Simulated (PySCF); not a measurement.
# H₈OSeSi₃: core binding energies at several levels of theory, part 3 of 4

PySCF 2.14.0. Atoms count from 0.

## (7) Core-electron binding energies: HF, X2C

What the job is given:

```
{"job": {"kind": "xps", "xc": "HF"}, "charge": 0, "multiplicity": 1}
O     -1.393949    -2.066073     0.217706
Si    -0.612389    -0.595784     0.202514
Si    -2.244127     1.021493    -0.213429
Se     0.970004    -0.538601    -1.466274
Si     2.649447     0.185298    -0.096270
H     -0.830261    -2.846762     0.258524
H      0.141804    -0.343452     1.475259
H     -1.595909     2.368303    -0.192488
H     -3.324520     0.983096     0.819535
H     -2.837370     0.780172    -1.562881
H      3.835032     0.399004    -0.974735
H      2.963837    -0.832576     0.949327
H      2.282437     1.468407     0.572645
```

Method: delta-SCF UKS HF, pcX-2 on the ionised atom, pcseg-1 elsewhere, spin-free X2C.

What it wrote:

```text
ground state, core basis on atom 0 (O), 166 functions
  cycle   1  E = -3369.54868035  |g| = 6.03e-01
  cycle   2  E = -3369.63273581  |g| = 3.51e-01
  cycle   3  E = -3369.65696964  |g| = 6.54e-02
  cycle   4  E = -3369.65862973  |g| = 1.70e-02
  cycle   5  E = -3369.65876634  |g| = 3.69e-03
  cycle   6  E = -3369.65877479  |g| = 9.60e-04
  cycle   7  E = -3369.65877571  |g| = 2.62e-04
  E(ground) = -3369.65877571 Eh
hole in O 1s of atom 0
  cycle   1  E = -3349.07359099  |g| = 2.20e+00
  cycle   2  E = -3349.60663824  |g| = 1.15e+00
  cycle   3  E = -3349.88567306  |g| = 9.93e-02
  cycle   4  E = -3349.88861587  |g| = 1.99e-02
  cycle   5  E = -3349.88898917  |g| = 9.52e-03
  cycle   6  E = -3349.88909713  |g| = 3.23e-03
  cycle   7  E = -3349.88911032  |g| = 1.14e-03
  cycle   8  E = -3349.88911208  |g| = 3.86e-04
  E(ion) = -3349.88911208 Eh   <S^2> = 0.7684   hole on atom = 1.000   binding energy = 537.960 eV
ground state, core basis on atom 1 (Si), 177 functions
  cycle   1  E = -3369.70044459  |g| = 8.23e-02
  cycle   2  E = -3369.70081250  |g| = 2.68e-02
  cycle   3  E = -3369.70091624  |g| = 1.11e-02
  cycle   4  E = -3369.70093946  |g| = 8.76e-04
  cycle   5  E = -3369.70093990  |g| = 3.21e-04
  E(ground) = -3369.70093990 Eh
hole in Si 1s of atom 1
  cycle   1  E = -3300.70829335  |g| = 4.32e+00
  cycle   2  E = -3301.60760516  |g| = 1.07e+00
  cycle   3  E = -3301.76136406  |g| = 1.72e-01
  cycle   4  E = -3301.77509883  |g| = 5.32e-02
  cycle   5  E = -3301.77666770  |g| = 1.00e-02
  cycle   6  E = -3301.77676949  |g| = 4.94e-03
  cycle   7  E = -3301.77680698  |g| = 2.02e-03
  cycle   8  E = -3301.77681912  |g| = 9.53e-04
  cycle   9  E = -3301.77682231  |g| = 4.98e-04
  E(ion) = -3301.77682231 Eh   <S^2> = 0.7552   hole on atom = 1.000   binding energy = 1848.309 eV
hole in Si 2p of atom 1
  cycle   1  E = -3365.42487236  |g| = 1.21e+00
  cycle   2  E = -3365.68862224  |g| = 4.84e-01
  cycle   3  E = -3365.75907102  |g| = 7.12e-02
  cycle   4  E = -3365.76211994  |g| = 2.37e-02
  cycle   5  E = -3365.76260585  |g| = 9.00e-03
  cycle   6  E = -3365.76273304  |g| = 5.39e-03
  cycle   7  E = -3365.76281419  |g| = 2.75e-03
  cycle   8  E = -3365.76284637  |g| = 1.25e-03
  cycle   9  E = -3365.76285352  |g| = 4.77e-04
  E(ion) = -3365.76285352 Eh   <S^2> = 0.7676   hole on atom = 1.002   binding energy = 107.161 eV
  2p3/2 = 106.949 eV   2p1/2 = 107.543 eV
ground state, core basis on atom 2 (Si), 177 functions
  cycle   1  E = -3369.68979971  |g| = 7.20e-02
  cycle   2  E = -3369.68996867  |g| = 6.42e-03
  cycle   3  E = -3369.68997786  |g| = 2.48e-03
  cycle   4  E = -3369.68997938  |g| = 9.32e-04
  cycle   5  E = -3369.68997972  |g| = 2.33e-04
  E(ground) = -3369.68997972 Eh
hole in Si 1s of atom 2
  cycle   1  E = -3300.74858947  |g| = 4.32e+00
  cycle   2  E = -3301.70997477  |g| = 1.01e+00
  cycle   3  E = -3301.80832951  |g| = 7.71e-02
  cycle   4  E = -3301.80986977  |g| = 1.38e-02
  cycle   5  E = -3301.80999669  |g| = 5.43e-03
  cycle   6  E = -3301.81003228  |g| = 2.80e-03
  cycle   7  E = -3301.81004683  |g| = 1.67e-03
  cycle   8  E = -3301.81005468  |g| = 8.35e-04
  cycle   9  E = -3301.81005691  |g| = 3.13e-04
  E(ion) = -3301.81005691 Eh   <S^2> = 0.7552   hole on atom = 1.000   binding energy = 1847.107 eV
hole in Si 2p of atom 2
  cycle   1  E = -3365.45917513  |g| = 1.20e+00
  cycle   2  E = -3365.75928019  |g| = 3.95e-01
  cycle   3  E = -3365.78674946  |g| = 2.83e-02
  cycle   4  E = -3365.78733499  |g| = 1.14e-02
  cycle   5  E = -3365.78747995  |g| = 5.94e-03
  cycle   6  E = -3365.78755001  |g| = 3.13e-03
  cycle   7  E = -3365.78757325  |g| = 1.59e-03
  cycle   8  E = -3365.78758010  |g| = 6.94e-04
  cycle   9  E = -3365.78758134  |g| = 2.77e-04
  E(ion) = -3365.78758134 Eh   <S^2> = 0.7629   hole on atom = 1.002   binding energy = 106.190 eV
  2p3/2 = 105.989 eV   2p1/2 = 106.583 eV
ground state, core basis on atom 4 (Si), 177 functions
  cycle   1  E = -3369.69138020  |g| = 7.25e-02
  cycle   2  E = -3369.69157018  |g| = 6.82e-03
  cycle   3  E = -3369.69158093  |g| = 1.73e-03
  cycle   4  E = -3369.69158217  |g| = 6.18e-04
  cycle   5  E = -3369.69158240  |g| = 1.33e-04
  E(ground) = -3369.69158240 Eh
hole in Si 1s of atom 4
  cycle   1  E = -3300.71606707  |g| = 4.32e+00
  cycle   2  E = -3301.64128997  |g| = 1.04e+00
  cycle   3  E = -3301.77076969  |g| = 1.26e-01
  cycle   4  E = -3301.77801283  |g| = 3.66e-02
  cycle   5  E = -3301.77888428  |g| = 7.02e-03
  cycle   6  E = -3301.77897356  |g| = 3.70e-03
  cycle   7  E = -3301.77899732  |g| = 2.17e-03
  cycle   8  E = -3301.77901025  |g| = 1.04e-03
  cycle   9  E = -3301.77901433  |g| = 5.21e-04
  cycle  10  E = -3301.77901548  |g| = 1.63e-04
  E(ion) = -3301.77901548 Eh   <S^2> = 0.7562   hole on atom = 1.000   binding energy = 1847.995 eV
hole in Si 2p of atom 4
  cycle   1  E = -3365.42979496  |g| = 1.20e+00
  cycle   2  E = -3365.70828440  |g| = 4.39e-01
  cycle   3  E = -3365.75879747  |g| = 5.11e-02
  cycle   4  E = -3365.76060484  |g| = 1.98e-02
  cycle   5  E = -3365.76100967  |g| = 7.96e-03
  cycle   6  E = -3365.76117462  |g| = 4.87e-03
  cycle   7  E = -3365.76123741  |g| = 2.73e-03
  cycle   8  E = -3365.76126648  |g| = 1.20e-03
  cycle   9  E = -3365.76127266  |g| = 4.19e-04
  E(ion) = -3365.76127266 Eh   <S^2> = 0.7705   hole on atom = 1.002   binding energy = 106.949 eV
  2p3/2 = 106.737 eV   2p1/2 = 107.331 eV
```


The holes in one table. −ε is the ground-state orbital energy:

```tsv
hole	stands for	environment	ΔSCF (eV; 2p as the shell's mean)	−ε (eV)	⟨S²⟩
O1s on O0	O0	oxygen bonded to Si, H	537.96	560.2	0.768
Si1s on Si1	Si1	silicon bonded to O, Se, Si, H	1848.31	1877.4	0.755
Si2p on Si1	Si1	silicon bonded to O, Se, Si, H	107.15	116.3	0.768
Si1s on Si2	Si2	silicon bonded to Si, 3 H	1847.11	1876.0	0.755
Si2p on Si2	Si2	silicon bonded to Si, 3 H	106.19	115.1	0.763
Si1s on Si4	Si4	silicon bonded to Se, 3 H	1848.00	1876.9	0.756
Si2p on Si4	Si4	silicon bonded to Se, 3 H	106.94	116.0	0.771
```

With the spin-orbit splitting: Si1 2p3/2 106.95, 2p1/2 107.54 eV; Si2 2p3/2 105.99, 2p1/2 106.58 eV; Si4 2p3/2 106.74, 2p1/2 107.33 eV. The table gives each 2p level as the mean over the whole 2p shell (two parts 2p3/2, one part 2p1/2), which differs a little from the single hole in the log.

## (8) X-ray photoelectron lines: SCAN, X2C

Settings changed since step 7:

```diff
@@ -1,2 +1,2 @@
-{"job": {"kind": "xps", "xc": "HF"}, "charge": 0, "multiplicity": 1}
+{"job": {"kind": "xps", "basis": "pcX-1"}, "charge": 0, "multiplicity": 1}
 O     -1.393949    -2.066073     0.217706
```

Level: delta-SCF UKS SCAN, pcX-1 on the ionised atom, pcseg-1 elsewhere, spin-free X2C.

What it wrote:

```text
ground state, core basis on atom 0 (O), 145 functions
  cycle   1  E = -3373.53098354  |g| = 8.15e-01
  cycle   2  E = -3373.06979391  |g| = 1.71e+00
  cycle   3  E = -3373.64718674  |g| = 1.62e-01
  cycle   4  E = -3373.65196088  |g| = 9.34e-02
  cycle   5  E = -3373.65478659  |g| = 1.93e-02
  cycle   6  E = -3373.65491446  |g| = 5.33e-03
  cycle   7  E = -3373.65492486  |g| = 1.63e-03
  cycle   8  E = -3373.65492541  |g| = 3.34e-04
  E(ground) = -3373.75833482 Eh
hole in O 1s of atom 0
  cycle   1  E = -3353.04291115  |g| = 2.22e+00
  cycle   2  E = -3351.06104623  |g| = 2.55e+00
  cycle   3  E = -3353.52694928  |g| = 7.24e-01
  cycle   4  E = -3353.70680251  |g| = 4.49e-01
  cycle   5  E = -3353.84107147  |g| = 1.53e-01
  cycle   6  E = -3353.85733898  |g| = 4.28e-02
  cycle   7  E = -3353.85874639  |g| = 9.54e-03
  cycle   8  E = -3353.85881487  |g| = 1.86e-03
  cycle   9  E = -3353.85881774  |g| = 7.28e-04
  cycle  10  E = -3353.85881789  |g| = 2.83e-04
  E(ion) = -3353.96395508 Eh   <S^2> = 0.7615   hole on atom = 1.000   binding energy = 538.633 eV
ground state, core basis on atom 1 (Si), 157 functions
  cycle   1  E = -3373.74868102  |g| = 1.82e-01
  cycle   2  E = -3373.74878542  |g| = 3.04e-02
  cycle   3  E = -3373.74881144  |g| = 1.33e-02
  cycle   4  E = -3373.74881960  |g| = 2.88e-03
  cycle   5  E = -3373.74882190  |g| = 5.01e-04
  cycle   6  E = -3373.74882104  |g| = 1.60e-04
  E(ground) = -3373.81353661 Eh
hole in Si 1s of atom 1
  cycle   1  E = -3304.77816328  |g| = 4.35e+00
  cycle   2  E = -3304.01929055  |g| = 2.44e+00
  cycle   3  E = -3304.66961143  |g| = 1.22e+00
  cycle   4  E = -3305.73988793  |g| = 3.95e-01
  cycle   5  E = -3305.83242784  |g| = 1.89e-01
  cycle   6  E = -3305.84700961  |g| = 1.09e-01
  cycle   7  E = -3305.85181757  |g| = 2.52e-02
  cycle   8  E = -3305.85221095  |g| = 6.81e-03
  cycle   9  E = -3305.85224641  |g| = 1.98e-03
  cycle  10  E = -3305.85224658  |g| = 6.66e-04
  cycle  11  E = -3305.85224923  |g| = 3.67e-04
  E(ion) = -3305.92538205 Eh   <S^2> = 0.7529   hole on atom = 1.000   binding energy = 1847.331 eV
hole in Si 2p of atom 1
  cycle   1  E = -3369.43943813  |g| = 1.24e+00
  cycle   2  E = -3368.76024147  |g| = 1.45e+00
  cycle   3  E = -3369.59651295  |g| = 4.84e-01
  cycle   4  E = -3369.76298753  |g| = 1.58e-01
  cycle   5  E = -3369.77548453  |g| = 9.85e-02
  cycle   6  E = -3369.78015340  |g| = 2.95e-02
  cycle   7  E = -3369.78050367  |g| = 7.43e-03
  cycle   8  E = -3369.78054270  |g| = 2.49e-03
  cycle   9  E = -3369.78054877  |g| = 6.24e-04
  cycle  10  E = -3369.78054932  |g| = 2.58e-04
  E(ion) = -3369.85628673 Eh   <S^2> = 0.7526   hole on atom = 1.003   binding energy = 107.682 eV
  2p3/2 = 107.514 eV   2p1/2 = 108.137 eV
ground state, core basis on atom 2 (Si), 157 functions
  cycle   1  E = -3373.74794157  |g| = 1.83e-01
  cycle   2  E = -3373.74760386  |g| = 5.83e-02
  cycle   3  E = -3373.74718415  |g| = 7.05e-02
  cycle   4  E = -3373.74842580  |g| = 1.05e-02
  cycle   5  E = -3373.74844154  |g| = 4.08e-03
  cycle   6  E = -3373.74844572  |g| = 4.29e-04
  E(ground) = -3373.81263772 Eh
hole in Si 1s of atom 2
  cycle   1  E = -3304.82490237  |g| = 4.35e+00
  cycle   2  E = -3303.93802674  |g| = 2.34e+00
  cycle   3  E = -3301.80041771  |g| = 1.67e+00
  cycle   4  E = -3305.58512660  |g| = 5.74e-01
  cycle   5  E = -3305.83256841  |g| = 3.05e-01
  cycle   6  E = -3305.87555834  |g| = 1.80e-01
  cycle   7  E = -3305.89063228  |g| = 4.74e-02
  cycle   8  E = -3305.89164650  |g| = 1.52e-02
  cycle   9  E = -3305.89177848  |g| = 4.43e-03
  cycle  10  E = -3305.89179760  |g| = 1.04e-03
  cycle  11  E = -3305.89179759  |g| = 3.97e-04
  E(ion) = -3305.96447489 Eh   <S^2> = 0.7526   hole on atom = 1.000   binding energy = 1846.243 eV
hole in Si 2p of atom 2
  cycle   1  E = -3369.47908761  |g| = 1.23e+00
  cycle   2  E = -3369.01197360  |g| = 1.23e+00
  cycle   3  E = -3369.68751626  |g| = 3.85e-01
  cycle   4  E = -3369.79627238  |g| = 1.44e-01
  cycle   5  E = -3369.80691852  |g| = 7.43e-02
  cycle   6  E = -3369.81031265  |g| = 2.16e-02
  cycle   7  E = -3369.81049173  |g| = 8.06e-03
  cycle   8  E = -3369.81052909  |g| = 2.44e-03
  cycle   9  E = -3369.81053413  |g| = 6.01e-04
  cycle  10  E = -3369.81053452  |g| = 2.22e-04
  E(ion) = -3369.88692484 Eh   <S^2> = 0.7530   hole on atom = 1.002   binding energy = 106.824 eV
  2p3/2 = 106.613 eV   2p1/2 = 107.233 eV
ground state, core basis on atom 4 (Si), 157 functions
  cycle   1  E = -3373.74876045  |g| = 1.84e-01
  cycle   2  E = -3373.74889841  |g| = 3.84e-02
  cycle   3  E = -3373.74900856  |g| = 2.37e-02
  cycle   4  E = -3373.74919113  |g| = 8.27e-03
  cycle   5  E = -3373.74920572  |g| = 1.76e-03
  cycle   6  E = -3373.74920844  |g| = 3.97e-04
  E(ground) = -3373.81352543 Eh
hole in Si 1s of atom 4
  cycle   1  E = -3304.79562281  |g| = 4.35e+00
  cycle   2  E = -3304.36652745  |g| = 2.30e+00
  cycle   3  E = -3304.98521054  |g| = 1.06e+00
  cycle   4  E = -3305.74426631  |g| = 4.34e-01
  cycle   5  E = -3305.84859224  |g| = 1.84e-01
  cycle   6  E = -3305.86098389  |g| = 8.35e-02
  cycle   7  E = -3305.86375528  |g| = 2.40e-02
  cycle   8  E = -3305.86413843  |g| = 6.28e-03
  cycle   9  E = -3305.86416557  |g| = 1.75e-03
  cycle  10  E = -3305.86416932  |g| = 6.80e-04
  cycle  11  E = -3305.86416885  |g| = 2.65e-04
  E(ion) = -3305.93710225 Eh   <S^2> = 0.7528   hole on atom = 1.000   binding energy = 1847.012 eV
hole in Si 2p of atom 4
  cycle   1  E = -3369.45171925  |g| = 1.23e+00
  cycle   2  E = -3368.98885325  |g| = 1.29e+00
  cycle   3  E = -3369.63777047  |g| = 4.39e-01
  cycle   4  E = -3369.77349069  |g| = 1.45e-01
  cycle   5  E = -3369.78284700  |g| = 7.17e-02
  cycle   6  E = -3369.78537693  |g| = 2.20e-02
  cycle   7  E = -3369.78559666  |g| = 6.02e-03
  cycle   8  E = -3369.78562162  |g| = 2.17e-03
  cycle   9  E = -3369.78562466  |g| = 7.12e-04
  cycle  10  E = -3369.78562611  |g| = 3.39e-04
  E(ion) = -3369.86159787 Eh   <S^2> = 0.7534   hole on atom = 1.002   binding energy = 107.537 eV
  2p3/2 = 107.287 eV   2p1/2 = 107.909 eV
```


Binding energies by hole, beside the orbital energy of the ground state; the difference holds orbital relaxation and, for a density functional, its self-interaction error:

```tsv
hole	stands for	environment	ΔSCF (eV; 2p as the shell's mean)	−ε (eV)	⟨S²⟩
O1s on O0	O0	oxygen bonded to Si, H	538.63	516.8	0.762
Si1s on Si1	Si1	silicon bonded to O, Se, Si, H	1847.33	1794.6	0.753
Si2p on Si1	Si1	silicon bonded to O, Se, Si, H	107.72	97.4	0.753
Si1s on Si2	Si2	silicon bonded to Si, 3 H	1846.24	1793.3	0.753
Si2p on Si2	Si2	silicon bonded to Si, 3 H	106.82	96.2	0.753
Si1s on Si4	Si4	silicon bonded to Se, 3 H	1847.01	1794.1	0.753
Si2p on Si4	Si4	silicon bonded to Se, 3 H	107.49	97.0	0.753
```

With the spin-orbit splitting: Si1 2p3/2 107.51, 2p1/2 108.14 eV; Si2 2p3/2 106.61, 2p1/2 107.23 eV; Si4 2p3/2 107.29, 2p1/2 107.91 eV. The table gives each 2p level as the mean over the whole 2p shell (two parts 2p3/2, one part 2p1/2), which differs a little from the single hole in the log.

(Continued in part 4 of 4.)

Time and hardware: 9 timed runs behind this (inputs of 13 atoms) took 36 s to 3.5 min of wall time each (median 55 s), on one thread of Arm Neoverse V1. The hosts were shared, so the times are rough.
